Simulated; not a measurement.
# LaSi3Pt: elastic constants, part 2 of 4

This session takes LaSi3Pt and sets out to find the equilibrium cell, tighten the relaxation for response calculations and get the elastic tensor.

DFT PBEsol, scalar-relativistic, plane waves, PAW.

## (3) Full relaxation

input.yaml reads:

```yaml
crystal:
  lattice:
    - [-2.1737, 2.1737, 4.8184]
    - [2.1737, -2.1737, 4.8184]
    - [2.1737, 2.1737, -4.8184]
  atoms:
    - { symbol: La, position: [0.60046875, 0.60046875, 0.0] }
    - { symbol: Si, position: [0.86429234, 0.36429234, 0.5] }
    - { symbol: Si, position: [0.36429234, 0.86429234, 0.5] }
    - { symbol: Si, position: [0.00028791, 0.00028791, 0.0] }
    - { symbol: Pt, position: [0.25075665, 0.25075665, 0.0] }
basis:
  ecutwfc: 420
kpoints:
  mp_grid: { grid: [12, 12, 12] }
hamiltonian:
  xc: pbesol
scf:
  occupations: { method: gaussian, width: 0.1 }
output:
  forces: true
  stress: true
  eigenvalues: true
relax:
  adjacent_minimum: "off"
  f_tol: 0.005
  max_steps: 80
  cell: { stress_tol: 0.05 }
```

Command:

```bash
$ dft run input.yaml --threads 2 --pin off --max-ram 5120MiB --backend cpu --events-out ev --progress --plain --runs-dir out
```

The program printed:

```text
Warning: RAYON_NUM_THREADS=2 ignored (pool sized by the plan → 2); use --threads N
Engine: dft, aarch64-unknown-linux-gnu
Pseudopotentials: kind: paw
Pseudopotential: La, paw, valence charge 11, recommended cutoff 420 eV (normal), La.paw
Pseudopotential: Si, paw, valence charge 4, recommended cutoff 420 eV (normal), Si.paw
Pseudopotential: Pt, paw, valence charge 18, recommended cutoff 420 eV (normal), Pt.paw
Functional definition: PBEsol
  exchange = pbesol_x
  correlation = pbesol_c
Crystal: 5 atoms, lattice volume = 91.067 Å³
Basis set: ecut = 420 eV, 1753 PW (Γ), exchange–correlation on 80×80×80 points (8 copies of the dense FFT grid, shifted against one another)
Bands: 26, of which v1, the nominal top of the filled ones, is band 21 counted from 1 (20 counted from 0)
Symmetry: 8 space group operations
Space group: I4mm (ITA 107), of the structure as read, at distance tolerance 4.5e-5 Å
k-points: 163 of 1728 (time reversal used)
Non-local potential: La, projectors of the file, l = 0: 3, l = 1: 2, l = 2: 2, l = 3: 3
Non-local potential: Si, projectors of the file, l = 0: 2, l = 1: 2, l = 2: 2
Non-local potential: Pt, projectors of the file, l = 0: 3, l = 1: 2, l = 2: 2, l = 3: 1
PAW form: soft (Blöchl's): semilocal exchange-correlation on the pseudo side does not see the compensation charge
PAW frozen core: La, regenerated for the run's functional, and the local potential with it (the file was generated under x = pbe(κ = 0.804, μ = 0.2195149727645171), c = pbe(β = 0.06672455060314922))
PAW frozen core: Si, regenerated for the run's functional, and the local potential with it (the file was generated under x = pbe(κ = 0.804, μ = 0.2195149727645171), c = pbe(β = 0.06672455060314922))
PAW frozen core: Pt, regenerated for the run's functional, and the local potential with it (the file was generated under x = pbe(κ = 0.804, μ = 0.2195149727645171), c = pbe(β = 0.06672455060314922))
PAW one-centre angular grid: La, 590 points (default); XC on 64 Gauss nodes
PAW one-centre angular grid: Si, 110 points (default); XC on 64 Gauss nodes
PAW one-centre angular grid: Pt, 590 points (default); XC on 64 Gauss nodes
Initial density: superposition of atomic densities (neutral atoms: chi_scale 0, normalization atom), corrected by the library's trained network
Initial wavefunctions: pseudopotential atomic-orbital guess
Functional: x = pbesol(κ = 0.804, μ = 0.12345679012345678), c = pbesol(β = 0.046)
SCF iter   1: F=—  HF=-20414.171452 eV  |F-HF|=—  |Δ(HF+E_count)|=         —  Δρ=3.75e-3  dr2=1.05e-2  ethr=1.77e-3  ⟨swp⟩=5.2  Hψ=18827  notcnv=0
preconditioner: auto → Kerker (q_TF=auto, 2.389 Å⁻¹)  [metal: Δε(μ)=0.016 eV  Ē_g=8.740 eV  σ=0.100 eV  W_gap=0.09  n_scr=14 (ndim 8)  ℏωp=21.7 eV  f_vac=0.000  D(μ)=1.51/eV (n_scr^D=10)]
SCF iter   2: F=—  HF=-20414.171103 eV  |F-HF|=—  |Δ(HF+E_count)|=   3.49e-4  Δρ=2.24e-3  dr2=3.91e-3  ethr=2.56e-5  ⟨swp⟩=2.0  Hψ=7006  notcnv=0  defer=1
SCF iter   3: F=—  HF=-20414.170470 eV  |F-HF|=—  |Δ(HF+E_count)|=   6.32e-4  Δρ=5.51e-4  dr2=4.59e-4  ethr=9.55e-6  ⟨swp⟩=2.2  Hψ=6406  notcnv=0  defer=1
SCF iter   4: F=—  HF=-20414.170395 eV  |F-HF|=—  |Δ(HF+E_count)|=   7.54e-5  Δρ=2.01e-4  dr2=3.73e-5  ethr=1.12e-6  ⟨swp⟩=2.0  Hψ=5696  notcnv=0  defer=1
SCF iter   5: F=—  HF=-20414.170394 eV  |F-HF|=—  |Δ(HF+E_count)|=   1.50e-6  Δρ=4.86e-5  dr2=2.76e-6  ethr=9.11e-8  ⟨swp⟩=2.0  Hψ=6094  notcnv=0  defer=1
SCF iter   6: F=—  HF=-20414.170393 eV  |F-HF|=—  |Δ(HF+E_count)|=   4.75e-7  Δρ=1.75e-5  dr2=3.41e-7  ethr=6.73e-9  ⟨swp⟩=2.4  Hψ=6858  notcnv=0  defer=1
SCF iter   7: F=-20414.170393 eV  HF=-20414.170393 eV  |F-HF|=5.23e-9  |Δ(HF+E_count)|=   5.63e-8  Δρ=3.26e-6  dr2=1.34e-8  ethr=2.44e-10  ⟨swp⟩=8.8  Hψ=19829  notcnv=0
SCF 1 converged in 7 iterations: F = -20414.170393 eV  dr2 = 1.34e-8
relax step   1: F+E_penalty+E_count = -20414.17039300 eV  Δ(F+E_penalty+E_count) = +0.000e0 eV  max|allowed force component| = 1.432e-1 eV/Å  Δτ_max = 0.0000 Å  P = -1.741 GPa  Ω = 91.067 Å³  (7 SCF iters, dr2 threshold 1.00e-7 eV, accepted)
Crystal: 5 atoms, lattice volume = 89.504 Å³
Basis set: ecut = 420 eV, 1745 PW (Γ), exchange–correlation on 80×80×80 points (8 copies of the dense FFT grid, shifted against one another)
Initial density: handed on by an earlier stage of this run
Initial wavefunctions: those handed on with the density
iter 1 solved again at ethr=3.99e-5 eV; its pass at ethr=3.10e-3 eV (dr2=1.64e-2 eV) is discarded
SCF iter   1: F=—  HF=-20414.180733 eV  |F-HF|=—  |Δ(HF+E_count)|=         —  Δρ=2.88e-3  dr2=1.64e-2  ethr=3.99e-5  ⟨swp⟩=1.2  Hψ=25482  notcnv=0
preconditioner: auto → Kerker (q_TF=auto, 2.395 Å⁻¹)  [metal: Δε(μ)=0.007 eV  Ē_g=8.779 eV  σ=0.100 eV  W_gap=0.04  n_scr=14 (ndim 8)  ℏωp=21.9 eV  f_vac=0.000  D(μ)=1.63/eV (n_scr^D=10)]
SCF iter   2: F=—  HF=-20414.177596 eV  |F-HF|=—  |Δ(HF+E_count)|=   3.14e-3  Δρ=1.06e-3  dr2=1.91e-3  ethr=3.99e-5  ⟨swp⟩=2.0  Hψ=5709  notcnv=0
SCF iter   3: F=—  HF=-20414.177232 eV  |F-HF|=—  |Δ(HF+E_count)|=   3.63e-4  Δρ=5.67e-4  dr2=6.69e-4  ethr=4.65e-6  ⟨swp⟩=1.0  Hψ=4240  notcnv=0
SCF iter   4: F=—  HF=-20414.177031 eV  |F-HF|=—  |Δ(HF+E_count)|=   2.02e-4  Δρ=1.08e-4  dr2=1.02e-5  ethr=1.63e-6  ⟨swp⟩=2.1  Hψ=6710  notcnv=0
SCF iter   5: F=—  HF=-20414.177033 eV  |F-HF|=—  |Δ(HF+E_count)|=   2.50e-6  Δρ=2.37e-5  dr2=6.52e-7  ethr=2.48e-8  ⟨swp⟩=2.1  Hψ=7127  notcnv=0
SCF iter   6: F=-20414.177033 eV  HF=-20414.177033 eV  |F-HF|=7.42e-9  |Δ(HF+E_count)|=   4.94e-8  Δρ=6.26e-6  dr2=2.99e-8  ethr=1.22e-9  ⟨swp⟩=7.1  Hψ=20855  notcnv=0
SCF 2 converged in 6 iterations: F = -20414.177033 eV  dr2 = 2.99e-8
relax step   2: F+E_penalty+E_count = -20414.17703311 eV  Δ(F+E_penalty+E_count) = -6.640e-3 eV  max|allowed force component| = 1.119e-1 eV/Å  Δτ_max = 0.0231 Å  P = +0.518 GPa  Ω = 89.504 Å³  energy of the carried Pulay correction = +2.934e-4 eV  (6 SCF iters, dr2 threshold 5.00e-7 eV, accepted)
Crystal: 5 atoms, lattice volume = 89.841 Å³
iter 1 solved again at ethr=3.70e-6 eV; its pass at ethr=3.10e-3 eV (dr2=1.52e-3 eV) is discarded
SCF iter   1: F=—  HF=-20414.179161 eV  |F-HF|=—  |Δ(HF+E_count)|=         —  Δρ=9.15e-4  dr2=1.66e-3  ethr=3.70e-6  ⟨swp⟩=2.4  Hψ=24349  notcnv=0
preconditioner: auto → Kerker (q_TF=auto, 2.394 Å⁻¹)  [metal: Δε(μ)=0.010 eV  Ē_g=8.797 eV  σ=0.100 eV  W_gap=0.06  n_scr=14 (ndim 8)  ℏωp=21.8 eV  f_vac=0.000  D(μ)=1.51/eV (n_scr^D=10)]
SCF iter   2: F=—  HF=-20414.178850 eV  |F-HF|=—  |Δ(HF+E_count)|=   3.11e-4  Δρ=5.07e-4  dr2=6.02e-4  ethr=3.70e-6  ⟨swp⟩=2.2  Hψ=5959  notcnv=0
SCF iter   3: F=—  HF=-20414.178685 eV  |F-HF|=—  |Δ(HF+E_count)|=   1.65e-4  Δρ=2.19e-4  dr2=1.00e-4  ethr=1.47e-6  ⟨swp⟩=2.4  Hψ=6653  notcnv=0
SCF iter   4: F=—  HF=-20414.178665 eV  |F-HF|=—  |Δ(HF+E_count)|=   1.94e-5  Δρ=5.48e-5  dr2=2.45e-6  ethr=2.45e-7  ⟨swp⟩=2.0  Hψ=6512  notcnv=0
SCF iter   5: F=-20414.178665 eV  HF=-20414.178665 eV  |F-HF|=5.46e-9  |Δ(HF+E_count)|=   1.98e-7  Δρ=8.81e-6  dr2=5.95e-8  ethr=1.22e-9  ⟨swp⟩=7.0  Hψ=20720  notcnv=0
SCF 3 converged in 5 iterations: F = -20414.178665 eV  dr2 = 5.95e-8
relax step   3: F+E_penalty+E_count = -20414.17866511 eV  Δ(F+E_penalty+E_count) = -1.632e-3 eV  max|allowed force component| = 2.297e-2 eV/Å  Δτ_max = 0.0123 Å  P = +0.047 GPa  Ω = 89.841 Å³  energy of the carried Pulay correction = +2.296e-4 eV  (5 SCF iters, dr2 threshold 5.00e-7 eV, accepted)
Crystal: 5 atoms, lattice volume = 89.870 Å³
iter 1 solved again at ethr=1.15e-7 eV; its pass at ethr=3.10e-3 eV (dr2=4.72e-5 eV) is discarded
SCF iter   1: F=—  HF=-20414.178739 eV  |F-HF|=—  |Δ(HF+E_count)|=         —  Δρ=1.43e-4  dr2=5.28e-5  ethr=1.15e-7  ⟨swp⟩=2.1  Hψ=25321  notcnv=0
preconditioner: auto → Kerker (q_TF=auto, 2.394 Å⁻¹)  [metal: Δε(μ)=0.005 eV  Ē_g=8.790 eV  σ=0.100 eV  W_gap=0.03  n_scr=14 (ndim 8)  ℏωp=21.8 eV  f_vac=0.000  D(μ)=1.54/eV (n_scr^D=10)]
SCF iter   2: F=—  HF=-20414.178731 eV  |F-HF|=—  |Δ(HF+E_count)|=   7.50e-6  Δρ=7.48e-5  dr2=1.53e-5  ethr=1.15e-7  ⟨swp⟩=2.5  Hψ=5886  notcnv=0
SCF iter   3: F=—  HF=-20414.178727 eV  |F-HF|=—  |Δ(HF+E_count)|=   3.98e-6  Δρ=3.38e-5  dr2=3.29e-6  ethr=3.74e-8  ⟨swp⟩=2.7  Hψ=6608  notcnv=0
SCF iter   4: F=-20414.178726 eV  HF=-20414.178726 eV  |F-HF|=2.22e-8  |Δ(HF+E_count)|=   8.60e-7  Δρ=8.43e-6  dr2=6.78e-8  ethr=1.87e-10  ⟨swp⟩=4.3  Hψ=20495  notcnv=0
SCF 4 converged in 4 iterations: F = -20414.178726 eV  dr2 = 6.78e-8
relax step   4: F+E_penalty+E_count = -20414.17872624 eV  Δ(F+E_penalty+E_count) = -6.113e-5 eV  max|allowed force component| = 1.186e-2 eV/Å  Δτ_max = 0.0017 Å  P = -0.006 GPa  Ω = 89.870 Å³  energy of the carried Pulay correction = +2.241e-4 eV  (4 SCF iters, dr2 threshold 7.68e-8 eV, accepted)
Crystal: 5 atoms, lattice volume = 89.851 Å³
iter 1 solved again at ethr=2.31e-8 eV; its pass at ethr=3.10e-3 eV (dr2=9.47e-6 eV) is discarded
SCF iter   1: F=—  HF=-20414.178730 eV  |F-HF|=—  |Δ(HF+E_count)|=         —  Δρ=6.71e-5  dr2=1.00e-5  ethr=2.31e-8  ⟨swp⟩=2.4  Hψ=23946  notcnv=0
preconditioner: auto → Kerker (q_TF=auto, 2.394 Å⁻¹)  [metal: Δε(μ)=0.004 eV  Ē_g=8.790 eV  σ=0.100 eV  W_gap=0.02  n_scr=14 (ndim 8)  ℏωp=21.8 eV  f_vac=0.000  D(μ)=1.53/eV (n_scr^D=10)]
SCF iter   2: F=—  HF=-20414.178732 eV  |F-HF|=—  |Δ(HF+E_count)|=   1.94e-6  Δρ=4.00e-5  dr2=3.57e-6  ethr=2.31e-8  ⟨swp⟩=1.5  Hψ=4991  notcnv=0
SCF iter   3: F=—  HF=-20414.178731 eV  |F-HF|=—  |Δ(HF+E_count)|=   1.04e-6  Δρ=1.20e-5  dr2=2.60e-7  ethr=8.71e-9  ⟨swp⟩=2.2  Hψ=6198  notcnv=0
SCF iter   4: F=—  HF=-20414.178731 eV  |F-HF|=—  |Δ(HF+E_count)|=   5.41e-8  Δρ=3.83e-6  dr2=2.23e-8  ethr=6.33e-10  ⟨swp⟩=2.0  Hψ=6187  notcnv=0
SCF iter   5: F=-20414.178731 eV  HF=-20414.178731 eV  |F-HF|=6.08e-10  |Δ(HF+E_count)|=   4.09e-9  Δρ=1.19e-6  dr2=1.52e-9  ethr=2.14e-11  ⟨swp⟩=4.0  Hψ=14902  notcnv=0
SCF 5 converged in 5 iterations: F = -20414.178731 eV  dr2 = 1.52e-9
relax step   5: F+E_penalty+E_count = -20414.17873072 eV  Δ(F+E_penalty+E_count) = -4.481e-6 eV  max|allowed force component| = 7.623e-3 eV/Å  Δτ_max = 0.0016 Å  P = +0.013 GPa  Ω = 89.851 Å³  energy of the carried Pulay correction = +2.278e-4 eV  (5 SCF iters, dr2 threshold 8.79e-9 eV, accepted)
Crystal: 5 atoms, lattice volume = 89.866 Å³
iter 1 solved again at ethr=7.92e-9 eV; its pass at ethr=3.10e-3 eV (dr2=3.25e-6 eV) is discarded
SCF iter   1: F=—  HF=-20414.178735 eV  |F-HF|=—  |Δ(HF+E_count)|=         —  Δρ=6.03e-5  dr2=3.48e-6  ethr=7.92e-9  ⟨swp⟩=2.5  Hψ=24052  notcnv=0
preconditioner: auto → Kerker (q_TF=auto, 2.394 Å⁻¹)  [metal: Δε(μ)=0.004 eV  Ē_g=8.789 eV  σ=0.100 eV  W_gap=0.02  n_scr=14 (ndim 8)  ℏωp=21.8 eV  f_vac=0.000  D(μ)=1.54/eV (n_scr^D=10)]
SCF iter   2: F=—  HF=-20414.178736 eV  |F-HF|=—  |Δ(HF+E_count)|=   6.46e-7  Δρ=3.30e-5  dr2=8.85e-7  ethr=7.92e-9  ⟨swp⟩=2.7  Hψ=6571  notcnv=0
SCF iter   3: F=—  HF=-20414.178735 eV  |F-HF|=—  |Δ(HF+E_count)|=   2.82e-7  Δρ=6.93e-6  dr2=7.72e-8  ethr=2.16e-9  ⟨swp⟩=2.1  Hψ=6692  notcnv=0
SCF iter   4: F=—  HF=-20414.178735 eV  |F-HF|=—  |Δ(HF+E_count)|=   1.38e-8  Δρ=2.02e-6  dr2=5.16e-9  ethr=1.88e-10  ⟨swp⟩=2.0  Hψ=5884  notcnv=0
SCF iter   5: F=-20414.178735 eV  HF=-20414.178735 eV  |F-HF|=1.60e-10  |Δ(HF+E_count)|=   1.32e-9  Δρ=4.22e-7  dr2=2.60e-10  ethr=8.86e-12  ⟨swp⟩=4.0  Hψ=14937  notcnv=0
SCF 6 converged in 5 iterations: F = -20414.178735 eV  dr2 = 2.60e-10
relax step   6: F+E_penalty+E_count = -20414.17873526 eV  Δ(F+E_penalty+E_count) = -4.542e-6 eV  max|allowed force component| = 6.816e-5 eV/Å  Δτ_max = 0.0007 Å  P = +0.001 GPa  Ω = 89.866 Å³  energy of the carried Pulay correction = +2.249e-4 eV  (5 SCF iters, dr2 threshold 3.63e-9 eV, accepted)
Initial wavefunctions: pseudopotential atomic-orbital guess (no wavefunctions were taken with the density)
iter 1 solved again at ethr=1.80e-7 eV; its pass at ethr=3.10e-3 eV (dr2=7.36e-5 eV) is discarded
SCF iter   1: F=—  HF=-20414.178509 eV  |F-HF|=—  |Δ(HF+E_count)|=         —  Δρ=1.69e-5  dr2=4.12e-8  ethr=1.80e-7  ⟨swp⟩=3.5  Hψ=31914  notcnv=0
eigensolver tolerance schedule: the retry pair's looser diagonalisation over-reported the residual by 1787.77 of it (diagonalisation noise at 0.12 of the residual, at the tolerance the schedule requests for it); recorded, not acted on — ethr = c·dr2/N_el stays at c = 1.0e-1
SCF iter   2: F=—  HF=-20414.178516 eV  |F-HF|=—  |Δ(HF+E_count)|=   6.96e-6  Δρ=8.52e-6  dr2=9.84e-9  ethr=1.00e-10  ⟨swp⟩=2.6  Hψ=7969  notcnv=0
SCF iter   3: F=—  HF=-20414.178516 eV  |F-HF|=—  |Δ(HF+E_count)|=   6.82e-9  Δρ=1.15e-6  dr2=7.14e-10  ethr=2.40e-11  ⟨swp⟩=2.0  Hψ=6873  notcnv=0
SCF iter   4: F=-20414.178516 eV  HF=-20414.178516 eV  |F-HF|=7.28e-12  |Δ(HF+E_count)|=  2.91e-11  Δρ=1.95e-7  dr2=1.07e-11  ethr=1.00e-12  ⟨swp⟩=4.2  Hψ=19194  notcnv=0
SCF 7 converged in 4 iterations: F = -20414.178516 eV  dr2 = 1.07e-11
relax step   7: F+E_penalty+E_count = -20414.17851582 eV  Δ(F+E_penalty+E_count) = +2.194e-4 eV  max|allowed force component| = 6.381e-5 eV/Å  Δτ_max = 0.0000 Å  P = -0.001 GPa  Ω = 89.866 Å³  stress off target by 1.36e-3 GPa  SCF on the basis re-selected at this cell (its energy is not comparable with the rows above)  (4 SCF iters)
basis re-selected at this cell: Δ(F+E_penalty+E_count) = +2.194e-4 eV, ΔP = -0.001 GPa vs the last step (what re-selecting the basis moved, of the pressure what is left beyond the Pulay correction that the steps carried, after the strain that the cell walked since its last selection, with what the two solves' SCF thresholds leave and, on support functions, any second-order correction that the steps lacked; it is no measure of the basis error at this ecutwfc). This SCF's stress stands 1.36e-3 GPa from its target on what of the cell is left free (relax.cell.stress_tol is 5.00e-2 GPa) and its largest allowed force component is 6.38e-5 eV/Å (relax.f_tol is 5.00e-3 eV/Å): within both
SCF converged after 4 iterations
Free energy (F): -20414.178516 eV
Harris-Foulkes:  -20414.178516 eV  (|F-HF|=7.28e-12)
Internal energy: -20414.170823 eV  (E = F + TS)
E sigma→0 (E₀):  -20414.174669 eV
Entropy (-TS):   -0.007693 eV (-1.539 meV/atom)
Fermi energy:    13.706244 eV
--- Per-component energies (eV) ---
  E_band       = -246.110689
  E_kinetic    = 958.141182
  E_local      = -2973.519830  (includes V_loc(G=0)·N_el)
  E_nonlocal   = 374.589755
  E_hartree    = 1178.054225
  E_xc         = -568.376942
  E_vxc        = -597.593299  (∫ρ·V_xc dr)
  E_paw        = -16141.727646  (= ΣΔE_a)
  E_vpaw       = -363.837150  (= ΣTr[D̂ρ^β])
  E_aug_tail   = 0.000220  (compensation charges beyond the density's cutoff)
  E_ewald      = -3241.882960
  E_core_change = 0.551173  (= ΣΔE_core)
  E_smearing   = -0.007693  (= −TS)
  E_closure    = 0.000000  (closes the sum)
  Σ components = -20414.178516   (vs F -20414.178516, Δ=0.00e0)
--- Forces (eV/Å), atoms counted from 1 ---
  atom   1  La     0.00000000     0.00000000    -0.00001741
  atom   2  Si    -0.00000000    -0.00000000     0.00003655
  atom   3  Si     0.00000000    -0.00000000     0.00003655
  atom   4  Si    -0.00000000     0.00000000     0.00000680
  atom   5  Pt     0.00000000     0.00000000    -0.00006414
  max |Σ_I F_I| component: 1.66e-6 eV/Å
--- Stress (GPa, compression-positive) ---
       -0.000385       0.000000      -0.000000
        0.000000      -0.000385      -0.000000
       -0.000000      -0.000000      -0.001365
  P = ⅓ Tr σ = -0.0007 GPa (-0.007 kbar)
--- Band table (eV; the first three rows and the last of 163) ---
  k-point 0: bands = ["-85.7994", "-40.0012", "-39.9872", "-39.9872", "-18.8169", "-2.8137", "-2.5406", "-2.5406", "1.5359", "6.4172", "6.7698", "7.7295", "7.7295", "9.2549", "9.2999", "9.8912", "10.0724", "11.0206", "11.0206", "13.4738", "13.4738", "14.2867", "14.5049", "15.6152", "15.7249", "15.7249"]
  k-point 1: bands = ["-85.7994", "-40.0012", "-39.9873", "-39.9873", "-18.8148", "-2.8086", "-2.5764", "-2.5591", "1.6766", "6.2224", "6.7195", "7.6186", "7.7954", "9.2549", "9.4020", "9.9946", "10.0444", "11.2014", "11.2593", "12.6710", "13.1501", "14.4436", "14.8573", "15.6781", "15.7044", "15.7115"]
  k-point 2: bands = ["-85.7994", "-40.0011", "-39.9875", "-39.9875", "-18.8091", "-2.7972", "-2.6582", "-2.6090", "2.0624", "5.8001", "6.5422", "7.5493", "7.9781", "9.0917", "9.4434", "9.9723", "10.2367", "11.2418", "11.6531", "12.0704", "12.8712", "14.5869", "15.3528", "15.5792", "15.6577", "15.7071"]
  k-point 162: bands = ["-85.7994", "-40.0012", "-39.9873", "-39.9873", "-18.8138", "-3.0477", "-2.5502", "-2.5502", "2.6774", "5.2129", "6.1331", "8.1199", "8.1199", "8.2018", "9.3596", "10.3978", "10.3978", "10.7983", "12.6392", "14.1083", "14.1083", "15.0449", "15.1272", "15.4316", "15.4396", "15.7807"]
--- Relaxed structure (6 steps of the walk, 6 accepted, 1 SCFs on fresh bases) ---
  F+E_penalty+E_count = -20414.17851582 eV   max|allowed force component| = 6.381e-5 eV/Å   (the final SCF, on the basis selected at the relaxed cell)
  cell:  # Å, volume = 89.8663 Å³
    - [-2.1651811855993084, 2.1651811855993084, 4.792349364267846]
    - [2.1651811855993084, -2.1651811855993084, 4.792349364267846]
    - [2.1651811855993084, 2.1651811855993084, -4.792349364267846]
  atoms:
    - { symbol: La, position: [0.6018217956112185, 0.6018217956112185, -1.261146630246151e-18] }
    - { symbol: Si, position: [0.8637063536798761, 0.3637063536798762, 0.5] }
    - { symbol: Si, position: [0.3637063536798762, 0.8637063536798761, 0.5] }
    - { symbol: Si, position: [-0.0002758859864011622, -0.00027588598640116243, -2.419686126011572e-19] }
    - { symbol: Pt, position: [0.2511393730154302, 0.2511393730154302, -6.046152218411132e-19] }
```

Run time: 2.9 min. Hardware: 2 threads of Arm Neoverse V1, shared host; peak memory 0.64 GiB.

Step by step:

```
step  energy from step 1 (eV/cell)  largest force component (eV/Å)  pressure (GPa)  volume (Å³)
   1                        0.0000                          0.1432           -1.74        91.07
   2                       -0.0066                          0.1119            0.52        89.50
   3                       -0.0083                          0.0230            0.05        89.84
   4                       -0.0083                          0.0119           -0.01        89.87
   5                       -0.0083                          0.0076            0.01        89.85
   6                       -0.0083                          0.0001            0.00        89.87
   7                       -0.0081                          0.0001            0.00        89.87
```

Step 1 is the start. Step 7 repeats the geometry before it on a plane-wave basis chosen anew for that cell, so its energy need not be comparable with the rows above.

Lengths and angles in the start's conventional setting:

|  | before | after | change |
| --- | --- | --- | --- |
| a (Å) | 4.347 | 4.330 | -0.4 % |
| b (Å) | 4.347 | 4.330 | -0.4 % |
| c (Å) | 9.637 | 9.585 | -0.5 % |
| volume (Å³/atom) | 18.21 | 17.97 | -1.3 % |
| shortest distance (Å) | 2.414 | 2.410 | -0.2 % |
| space group (0.01 Å) | I4mm | I4mm | same |

The run keeps the 8 symmetry operations of the start, so it could not have lowered the symmetry.

(Continued in part 3 of 4.)
